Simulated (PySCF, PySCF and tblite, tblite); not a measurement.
# C3H8O3Si2: conformers and averaged spectra, part 3 of 4

PySCF and tblite. Atoms count from 0. The steps go on from the part before.

## Step 9: Single-point energy, conformer 3: B3LYP/def2-SVP in tetrahydrofuran

What the job is given:

```
{"job": {"xc": "B3LYP", "basis": "def2-SVP", "solvent": "tetrahydrofuran", "kind": "sp"}, "charge": 0, "multiplicity": 1}
C     -2.035055     0.655573     1.246084
O     -1.134791     0.249474     0.221551
C     -1.001462    -1.068759    -0.002418
O     -1.628479    -1.911916     0.581183
Si     0.301541    -1.311515    -1.390297
Si     1.681674     0.533449    -1.190953
C      1.921886     0.750765     0.705918
O      1.647145    -0.130652     1.481229
H     -2.957496     0.075123     1.184194
H     -2.231339     1.713489     1.089126
H     -1.576261     0.492499     2.223324
H      0.886324    -2.643108    -1.219411
H     -0.456077    -1.337561    -2.650474
H      3.047296     0.396128    -1.717294
H      1.206839     1.836927    -1.673965
H      2.320658     1.709028     1.100793
```

Standard output:

```text
coarse grid: 14728 points
cycle   1  E = -922.9751489272  dE =  9.644e-01  |g| = 1.109e+00  |ddm| = 4.111e+00
cycle   2  E = -922.1485033916  dE =  8.266e-01  |g| = 2.296e+00  |ddm| = 2.784e+00
cycle   3  E = -923.1994175959  dE = -1.051e+00  |g| = 2.723e-01  |ddm| = 2.112e+00
cycle   4  E = -923.2103917662  dE = -1.097e-02  |g| = 1.478e-01  |ddm| = 3.046e-01
cycle   5  E = -923.2142258572  dE = -3.834e-03  |g| = 3.035e-02  |ddm| = 1.103e-01
cycle   6  E = -923.2143777922  dE = -1.519e-04  |g| = 1.568e-02  |ddm| = 3.113e-02
cycle   7  E = -923.2144229138  dE = -4.512e-05  |g| = 3.363e-03  |ddm| = 1.223e-02
cycle   8  E = -923.2144253757  dE = -2.462e-06  |g| = 7.888e-04  |ddm| = 3.924e-03
final grid: 134080 points
cycle   9  E = -923.3633845235  dE = -2.375e-05  |g| = 5.878e-03  |ddm| = 2.016e-02
cycle  10  E = -923.3633712276  dE =  1.330e-05  |g| = 1.018e-02  |ddm| = 1.111e-02
cycle  11  E = -923.3633914119  dE = -2.018e-05  |g| = 1.497e-03  |ddm| = 7.431e-03
cycle  12  E = -923.3633918599  dE = -4.480e-07  |g| = 2.416e-04  |ddm| = 1.183e-03
cycle  13  E = -923.3633918686  dE = -8.717e-09  |g| = 1.087e-04  |ddm| = 2.602e-04
cycle  14  E = -923.3633918709  dE = -2.318e-09  |g| = 3.013e-05  |ddm| = 1.068e-04
cycle  15  E = -923.3633918711  dE = -1.573e-10  |g| = 1.353e-05  |ddm| = 3.195e-05
converged SCF energy = -923.3633918711
```

Wall time 12 s (1 thread of Arm Neoverse V1, shared host); peak memory 0.77 GiB.

In short: HOMO -6.68 eV, LUMO -1.52 eV; dipole 4.10 D.

## Step 10: Boltzmann average: properties at B97-2/pcSseg-1 in tetrahydrofuran

What the job is given:

```
{"job": {"study": "conf", "smiles": "COC(=O)[SiH2][SiH2]C=O", "search": {"seed": 7730, "n_embed": 200, "ff_keep": 26, "window": 3.0, "nmax": 6, "temps": [150, 200, 250, 298.15, 400], "t_ref": 298.15, "order": 0.001}, "level": {"nmr": {"xc": "B97-2", "basis": "pcSseg-1", "solvent": "tetrahydrofuran"}, "sp": {"xc": "B3LYP", "basis": "def2-SVP", "solvent": "tetrahydrofuran"}}, "kind": "conf"}, "charge": 0, "multiplicity": 1}
C     -2.035055     0.655573     1.246084
O     -1.134791     0.249474     0.221551
C     -1.001462    -1.068759    -0.002418
O     -1.628479    -1.911916     0.581183
Si     0.301541    -1.311515    -1.390297
Si     1.681674     0.533449    -1.190953
C      1.921886     0.750765     0.705918
O      1.647145    -0.130652     1.481229
H     -2.957496     0.075123     1.184194
H     -2.231339     1.713489     1.089126
H     -1.576261     0.492499     2.223324
H      0.886324    -2.643108    -1.219411
H     -0.456077    -1.337561    -2.650474
H      3.047296     0.396128    -1.717294
H      1.206839     1.836927    -1.673965
H      2.320658     1.709028     1.100793
```

Standard output:

```text
conformer  sym    E(xTB)   E(DFT)   G(298.15 K)  weight  dipole/D
    1     Cs      0.255    2.606    2.300   0.0178    1.607
    2     C1      0.000    0.936    1.191   0.1161    1.496
    3     C1      0.548    0.000    0.000   0.8661    4.098

mean shielding (ppm) by class
class atoms           150 K      200 K      250 K   298.15 K      400 K
  0 C  0            134.586    134.528     134.47    134.425    134.375
  1 O  1            105.585    105.499    105.434    105.414    105.502
  2 C  2              0.655      0.508       0.33      0.154     -0.186
  3 O  3           -146.172   -146.098   -145.984   -145.841   -145.485
  4 Si 4            436.114    436.132    436.118    436.063    435.838
  5 Si 5            427.953    427.954    427.922    427.852    427.609
  6 C  6            -62.475    -62.518    -62.576    -62.642     -62.79
  7 O  7           -514.135   -514.461   -514.869   -515.292   -516.159
  8 H  8,9,10        27.954     27.946     27.935     27.923     27.898
  9 H  11,12         27.681     27.678     27.674      27.67     27.657
 10 H  13,14         27.457     27.456     27.455     27.452     27.446
 11 H  15            19.493     19.496       19.5     19.504     19.511
```

It took 2.2 min on 1 thread of Arm Neoverse V1, shared host. This counts the runs that the step sums up.

The search (ETKDG and KDG, MMFF94s, GFN2-xTB) embedded 200 structures, kept 4 distinct ones after the force field and 3 after xTB; 3 were carried on (window 3.0 kcal/mol at the search's own energies). Energies: B3LYP/def2-SVP in tetrahydrofuran with D3(BJ).

Conformer by conformer (298 K):

```csv
no.,group,mirror pair,ΔE xTB,ΔE DFT,ΔG,weight (%),μ (D),C0–O1–C2–Si4 (°),O1–C2–Si4–Si5 (°),C2–Si4–Si5–C6 (°),Si4–Si5–C6–O7 (°),"A, B, C (GHz)"
1,Cs,no,0.26,2.61,2.30,1.8,1.61,180,-180,-180,0,"4.08, 0.60, 0.53"
2,C1,yes,0.00,0.94,1.19,11.6,1.50,175,-128,30,23,"2.17, 1.00, 0.81"
3,C1,yes,0.55,0.00,0.00,86.6,4.10,-178,28,42,16,"1.80, 1.12, 0.88"
```

Energies in kcal/mol. ΔG holds xTB vibrations and rotation, symmetry numbers and mirror pairs.

Weights (%) by temperature:

```csv
no.,150 K,200 K,250 K,298 K,400 K
3,97.9,94.7,90.7,86.6,78.1
2,2.1,5.0,8.4,11.6,17.2
1,0.0,0.2,0.8,1.8,4.7
```

Other ways of weighting, at the same temperature:

```csv
scheme,3,2,1,mean μ (D)
DFT free energy,87,12,2,3.75
"DFT energy, symmetry counted",82,17,1,3.64
DFT energy alone,82,17,1,3.63
"xTB energy, symmetry counted",23,58,19,2.12
xTB free energy,19,30,51,2.04
lowest conformer only,100,0,0,4.10
equal weights,33,33,33,2.40
conformers found from three starts alone,0,87,13,1.51
```

Shifts against references run at the same level ($^{13}$C TMS 186.9, $^{29}$Si TMS 354.2, $^{1}$H TMS 31.80 ppm of shielding), by class of atoms, at 298 K:

```csv
atoms,environment,no. 3,no. 2,no. 1,average
C6,carbonyl carbon,249.4,250.6,252.1,249.6
C2,carbonyl carbon,186.2,191.0,188.6,186.8
C0,methyl carbon bonded to O,52.3,54.4,49.9,52.5
H15,hydrogen on a carbonyl carbon,12.31,12.22,12.23,12.30
"H13, H14","hydrogen on a silicon bonded to C, Si",4.34,4.36,4.52,4.35
"H11, H12","hydrogen on a silicon bonded to C, Si",4.12,4.18,4.44,4.13
"H8, H9, H10",hydrogen on a methyl carbon bonded to O,3.84,4.11,4.20,3.88
O7,carbonyl oxygen,-513.9 (σ),-524.2 (σ),-524.0 (σ),-515.3 (σ)
O3,ester carbonyl oxygen,-146.2 (σ),-144.3 (σ),-137.5 (σ),-145.8 (σ)
O1,ester alkoxy oxygen,105.7 (σ),102.0 (σ),115.7 (σ),105.4 (σ)
Si5,"silicon bonded to C, Si, 2 H",-73.7,-74.4,-63.9,-73.6
Si4,"silicon bonded to C, Si, 2 H",-81.8,-83.2,-71.5,-81.8
```

Effective distances for nuclear Overhauser effects, ⟨r⁻⁶⟩^(−1/6) over all pairs of two classes (Å): H13···H15 3.08; H11···H13 3.93.

## Step 11: Shieldings, conformer 1: CAM-B3LYP/pcSseg-1 in cyclohexane

What the job is given:

```
{"job": {"xc": "CAM-B3LYP", "basis": "pcSseg-1", "solvent": "cyclohexane", "kind": "nmr", "pop": false}, "charge": 0, "multiplicity": 1}
C     -3.261817    -1.040180    -0.925335
O     -1.914160    -0.634066    -1.164162
C     -1.134395    -0.349641    -0.124822
O     -1.488740    -0.408656     1.031637
Si     0.627237     0.167960    -0.679690
Si     1.713374     0.577283     1.322503
C      3.467022     1.097439     0.730304
O      3.740802     1.136622    -0.445072
H     -3.459698    -1.036003     0.147840
H     -3.394140    -2.043227    -1.330262
H     -3.924026    -0.341673    -1.436021
H      1.129377    -0.944029    -1.495617
H      0.439878     1.310553    -1.581992
H      1.257123     1.692495     2.163839
H      1.948337    -0.543380     2.244020
H      4.246227     1.367447     1.472458
```

Standard output:

```text
coarse grid: 14728 points
cycle   1  E = -923.2448448565  dE =  1.077e+00  |g| = 1.159e+00  |ddm| = 3.540e+00
cycle   2  E = -922.8885335219  dE =  3.563e-01  |g| = 1.857e+00  |ddm| = 1.920e+00
cycle   3  E = -923.4978808380  dE = -6.093e-01  |g| = 1.597e-01  |ddm| = 1.307e+00
cycle   4  E = -923.5009999107  dE = -3.119e-03  |g| = 9.835e-02  |ddm| = 1.327e-01
cycle   5  E = -923.5025812207  dE = -1.581e-03  |g| = 1.512e-02  |ddm| = 5.750e-02
cycle   6  E = -923.5026150982  dE = -3.388e-05  |g| = 9.538e-03  |ddm| = 1.791e-02
cycle   7  E = -923.5026313583  dE = -1.626e-05  |g| = 2.432e-03  |ddm| = 6.836e-03
cycle   8  E = -923.5026327461  dE = -1.388e-06  |g| = 6.772e-04  |ddm| = 3.939e-03
final grid: 134080 points
cycle   9  E = -923.5897474863  dE = -1.956e-05  |g| = 3.919e-03  |ddm| = 1.019e-02
cycle  10  E = -923.5897463301  dE =  1.156e-06  |g| = 4.798e-03  |ddm| = 4.341e-03
cycle  11  E = -923.5897502689  dE = -3.939e-06  |g| = 6.528e-04  |ddm| = 2.555e-03
cycle  12  E = -923.5897503386  dE = -6.966e-08  |g| = 1.823e-04  |ddm| = 4.652e-04
cycle  13  E = -923.5897503437  dE = -5.121e-09  |g| = 8.308e-05  |ddm| = 1.663e-04
cycle  14  E = -923.5897503451  dE = -1.347e-09  |g| = 1.569e-05  |ddm| = 5.668e-05
cycle  15  E = -923.5897503452  dE = -9.459e-11  |g| = 6.132e-06  |ddm| = 2.101e-05
converged SCF energy = -923.5897503452

GIAO shielding tensors (ppm)
atom      isotropic    diamagn.    paramagn.     s11        s22        s33       span
  0 C      135.859     241.825    -105.966     93.356    131.440    182.780     89.424
  1 O      124.333     403.122    -278.789    -87.204    210.490    249.713    336.917
  2 C      -10.541     259.293    -269.833   -115.528     10.457     73.449    188.977
  3 O     -159.334     405.127    -564.461   -551.145   -218.610    291.752    842.896
  4 Si     413.355     882.188    -468.833    353.879    414.286    471.900    118.021
  5 Si     405.671     881.574    -475.903    344.224    398.426    474.363    130.138
  6 C      -74.837     255.013    -329.851   -226.119    -95.801     97.408    323.526
  7 O     -586.551     404.329    -990.880  -1605.944   -536.217    382.508   1988.452
  8 H       26.067      28.298      -2.232     21.696     26.361     30.143      8.446
  9 H       28.316      27.242       1.075     23.862     26.569     34.517     10.655
 10 H       28.305      27.209       1.096     23.863     26.585     34.466     10.603
 11 H       27.379      30.737      -3.358     23.969     26.546     31.623      7.654
 12 H       27.376      30.730      -3.354     23.979     26.538     31.612      7.633
 13 H       27.346      30.312      -2.965     24.668     25.950     31.421      6.753
 14 H       27.350      30.307      -2.958     24.678     25.951     31.420      6.742
 15 H       19.575      24.824      -5.250     13.775     20.159     24.790     11.015
```

Wall time 40 s (1 thread of Arm Neoverse V1, shared host); peak memory 1.1 GiB.

In short: HOMO -8.42 eV, LUMO -0.15 eV; dipole 1.60 D.

## Step 12: Single-point energy, conformer 1: OLYP/6-311G** in cyclohexane

The job, as its differences from that of step 11:

```diff
@@ -1,2 +1,2 @@
-{"job": {"xc": "CAM-B3LYP", "basis": "pcSseg-1", "solvent": "cyclohexane", "kind": "nmr", "pop": false}, "charge": 0, "multiplicity": 1}
+{"job": {"xc": "OLYP", "basis": "6-311G**", "solvent": "cyclohexane", "kind": "sp"}, "charge": 0, "multiplicity": 1}
 C     -3.261817    -1.040180    -0.925335
```

Standard output:

```text
coarse grid: 14728 points
cycle   1  E = -923.4547168907  dE =  9.444e-01  |g| = 1.177e+00  |ddm| = 3.246e+00
cycle   2  E = -921.2779233754  dE =  2.177e+00  |g| = 3.227e+00  |ddm| = 5.878e+00
cycle   3  E = -923.6473440661  dE = -2.369e+00  |g| = 5.654e-01  |ddm| = 5.531e+00
cycle   4  E = -923.6949764616  dE = -4.763e-02  |g| = 3.230e-01  |ddm| = 5.554e-01
cycle   5  E = -923.7117778515  dE = -1.680e-02  |g| = 1.093e-01  |ddm| = 2.374e-01
cycle   6  E = -923.7133641246  dE = -1.586e-03  |g| = 6.601e-02  |ddm| = 1.158e-01
cycle   7  E = -923.7141977308  dE = -8.336e-04  |g| = 1.238e-02  |ddm| = 4.821e-02
cycle   8  E = -923.7142333165  dE = -3.559e-05  |g| = 2.573e-03  |ddm| = 1.229e-02
cycle   9  E = -923.7142349792  dE = -1.663e-06  |g| = 7.150e-04  |ddm| = 3.783e-03
final grid: 134080 points
cycle  10  E = -923.7457824915  dE = -5.246e-05  |g| = 2.959e-02  |ddm| = 4.443e-02
cycle  11  E = -923.7450582693  dE =  7.242e-04  |g| = 6.815e-02  |ddm| = 5.560e-02
cycle  12  E = -923.7458962913  dE = -8.380e-04  |g| = 1.142e-02  |ddm| = 4.540e-02
cycle  13  E = -923.7459192621  dE = -2.297e-05  |g| = 3.452e-03  |ddm| = 8.581e-03
cycle  14  E = -923.7459212090  dE = -1.947e-06  |g| = 7.136e-04  |ddm| = 2.071e-03
cycle  15  E = -923.7459213226  dE = -1.135e-07  |g| = 2.254e-04  |ddm| = 6.921e-04
cycle  16  E = -923.7459213258  dE = -3.199e-09  |g| = 1.932e-04  |ddm| = 2.504e-04
cycle  17  E = -923.7459213328  dE = -7.073e-09  |g| = 8.679e-06  |ddm| = 1.148e-04
cycle  18  E = -923.7459213328  dE = -1.728e-11  |g| = 3.004e-06  |ddm| = 1.302e-05
converged SCF energy = -923.7459213328
```

It took 12 s on 1 thread of Arm Neoverse V1, shared host; peak memory 0.83 GiB.

In short: HOMO -5.31 eV, LUMO -2.28 eV; dipole 1.52 D.

## Step 13: Shieldings, conformer 2: CAM-B3LYP/pcSseg-1 in cyclohexane

What the job is given:

```
{"job": {"xc": "CAM-B3LYP", "basis": "pcSseg-1", "solvent": "cyclohexane", "kind": "nmr", "pop": false}, "charge": 0, "multiplicity": 1}
C      2.843454     0.532427     0.096127
O      1.811460    -0.286960    -0.443463
C      0.785312    -0.568503     0.351958
O      0.706032    -0.223525     1.508120
Si    -0.593119    -1.546271    -0.548308
Si    -2.487769    -0.296883    -0.081676
C     -1.771920     1.481701     0.092219
O     -0.723487     1.775519    -0.427315
H      3.630024     0.572165    -0.652746
H      3.215751     0.103711     1.028772
H      2.450419     1.531084     0.295496
H     -0.187788    -1.696825    -1.947621
H     -0.629039    -2.881242     0.064505
H     -3.479245    -0.185554    -1.161245
H     -3.258500    -0.553523     1.140556
H     -2.319187     2.251624     0.673210
```

Standard output:

```text
coarse grid: 14728 points
cycle   1  E = -923.2449744127  dE =  1.100e+00  |g| = 1.159e+00  |ddm| = 3.543e+00
cycle   2  E = -922.8885273798  dE =  3.564e-01  |g| = 1.858e+00  |ddm| = 1.837e+00
cycle   3  E = -923.4995971420  dE = -6.111e-01  |g| = 1.563e-01  |ddm| = 1.242e+00
cycle   4  E = -923.5025766717  dE = -2.980e-03  |g| = 9.722e-02  |ddm| = 1.300e-01
cycle   5  E = -923.5041334028  dE = -1.557e-03  |g| = 1.391e-02  |ddm| = 5.774e-02
cycle   6  E = -923.5041671120  dE = -3.371e-05  |g| = 8.580e-03  |ddm| = 1.715e-02
cycle   7  E = -923.5041805212  dE = -1.341e-05  |g| = 2.680e-03  |ddm| = 6.415e-03
cycle   8  E = -923.5041822195  dE = -1.698e-06  |g| = 8.016e-04  |ddm| = 4.074e-03
final grid: 134080 points
cycle   9  E = -923.5910451213  dE = -2.033e-05  |g| = 3.958e-03  |ddm| = 1.051e-02
cycle  10  E = -923.5910438662  dE =  1.255e-06  |g| = 4.920e-03  |ddm| = 4.507e-03
cycle  11  E = -923.5910480233  dE = -4.157e-06  |g| = 6.595e-04  |ddm| = 2.598e-03
cycle  12  E = -923.5910480969  dE = -7.358e-08  |g| = 1.894e-04  |ddm| = 4.539e-04
cycle  13  E = -923.5910481024  dE = -5.570e-09  |g| = 8.627e-05  |ddm| = 1.830e-04
cycle  14  E = -923.5910481038  dE = -1.389e-09  |g| = 1.477e-05  |ddm| = 6.093e-05
cycle  15  E = -923.5910481039  dE = -6.139e-11  |g| = 4.227e-06  |ddm| = 1.992e-05
converged SCF energy = -923.5910481039

GIAO shielding tensors (ppm)
atom      isotropic    diamagn.    paramagn.     s11        s22        s33       span
  0 C      130.898     243.486    -112.588     97.497    118.297    176.900     79.403
  1 O      108.347     402.800    -294.453   -103.630    201.223    227.448    331.078
  2 C      -12.141     256.804    -268.945   -114.333      6.876     71.033    185.365
  3 O     -167.869     406.946    -574.815   -542.416   -258.856    297.664    840.080
  4 Si     425.512     880.945    -455.433    385.182    428.217    463.136     77.954
  5 Si     417.661     881.119    -463.458    360.464    427.955    464.564    104.101
  6 C      -72.792     253.774    -326.566   -215.307   -101.075     98.008    313.315
  7 O     -584.016     408.132    -992.148  -1610.402   -541.890    400.245   2010.646
  8 H       27.776      27.960      -0.183     24.186     26.349     32.793      8.607
  9 H       27.503      28.515      -1.012     23.801     25.678     33.029      9.227
 10 H       27.723      30.294      -2.571     23.775     25.951     33.442      9.666
 11 H       27.515      29.583      -2.067     23.604     26.597     32.346      8.742
 12 H       27.754      28.836      -1.082     25.331     25.593     32.338      7.008
 13 H       27.744      28.932      -1.188     24.741     26.196     32.295      7.554
 14 H       27.292      29.524      -2.232     24.452     25.449     31.976      7.524
 15 H       19.603      28.294      -8.691     14.483     20.294     24.030      9.547
```

It took 36 s on 1 thread of Arm Neoverse V1, shared host; peak memory 1.1 GiB.

In short: HOMO -8.45 eV, LUMO -0.28 eV; dipole 1.65 D.

## Step 14: Single-point energy, conformer 2: OLYP/6-311G** in cyclohexane

The job, as its differences from that of step 13:

```diff
@@ -1,2 +1,2 @@
-{"job": {"xc": "CAM-B3LYP", "basis": "pcSseg-1", "solvent": "cyclohexane", "kind": "nmr", "pop": false}, "charge": 0, "multiplicity": 1}
+{"job": {"xc": "OLYP", "basis": "6-311G**", "solvent": "cyclohexane", "kind": "sp"}, "charge": 0, "multiplicity": 1}
 C      2.843454     0.532427     0.096127
```

Standard output:

```text
coarse grid: 14728 points
cycle   1  E = -923.4522075658  dE =  9.606e-01  |g| = 1.180e+00  |ddm| = 3.251e+00
cycle   2  E = -920.7837661425  dE =  2.668e+00  |g| = 3.476e+00  |ddm| = 5.386e+00
cycle   3  E = -923.6484384702  dE = -2.865e+00  |g| = 5.454e-01  |ddm| = 5.107e+00
cycle   4  E = -923.6840175664  dE = -3.558e-02  |g| = 4.055e-01  |ddm| = 6.189e-01
cycle   5  E = -923.7114417523  dE = -2.742e-02  |g| = 1.125e-01  |ddm| = 2.822e-01
cycle   6  E = -923.7131436282  dE = -1.702e-03  |g| = 7.616e-02  |ddm| = 1.252e-01
cycle   7  E = -923.7142375081  dE = -1.094e-03  |g| = 1.416e-02  |ddm| = 5.406e-02
cycle   8  E = -923.7142811869  dE = -4.368e-05  |g| = 3.324e-03  |ddm| = 1.289e-02
cycle   9  E = -923.7142837055  dE = -2.519e-06  |g| = 1.222e-03  |ddm| = 4.795e-03
final grid: 134080 points
cycle  10  E = -923.7456690971  dE = -4.777e-05  |g| = 3.030e-02  |ddm| = 4.771e-02
cycle  11  E = -923.7448626459  dE =  8.065e-04  |g| = 7.149e-02  |ddm| = 5.669e-02
cycle  12  E = -923.7457919883  dE = -9.293e-04  |g| = 1.130e-02  |ddm| = 4.668e-02
cycle  13  E = -923.7458143442  dE = -2.236e-05  |g| = 3.581e-03  |ddm| = 8.435e-03
cycle  14  E = -923.7458164818  dE = -2.138e-06  |g| = 7.131e-04  |ddm| = 2.170e-03
cycle  15  E = -923.7458165839  dE = -1.021e-07  |g| = 2.497e-04  |ddm| = 5.480e-04
cycle  16  E = -923.7458165882  dE = -4.265e-09  |g| = 1.930e-04  |ddm| = 2.485e-04
cycle  17  E = -923.7458165958  dE = -7.550e-09  |g| = 1.224e-05  |ddm| = 1.258e-04
cycle  18  E = -923.7458165958  dE = -3.865e-11  |g| = 3.524e-06  |ddm| = 1.791e-05
converged SCF energy = -923.7458165958
```

Wall time 12 s (1 thread of Arm Neoverse V1, shared host); peak memory 0.84 GiB.

Key values: HOMO -5.39 eV, LUMO -2.36 eV; dipole 0.99 D.

(Part 3 of 4 ends here.)
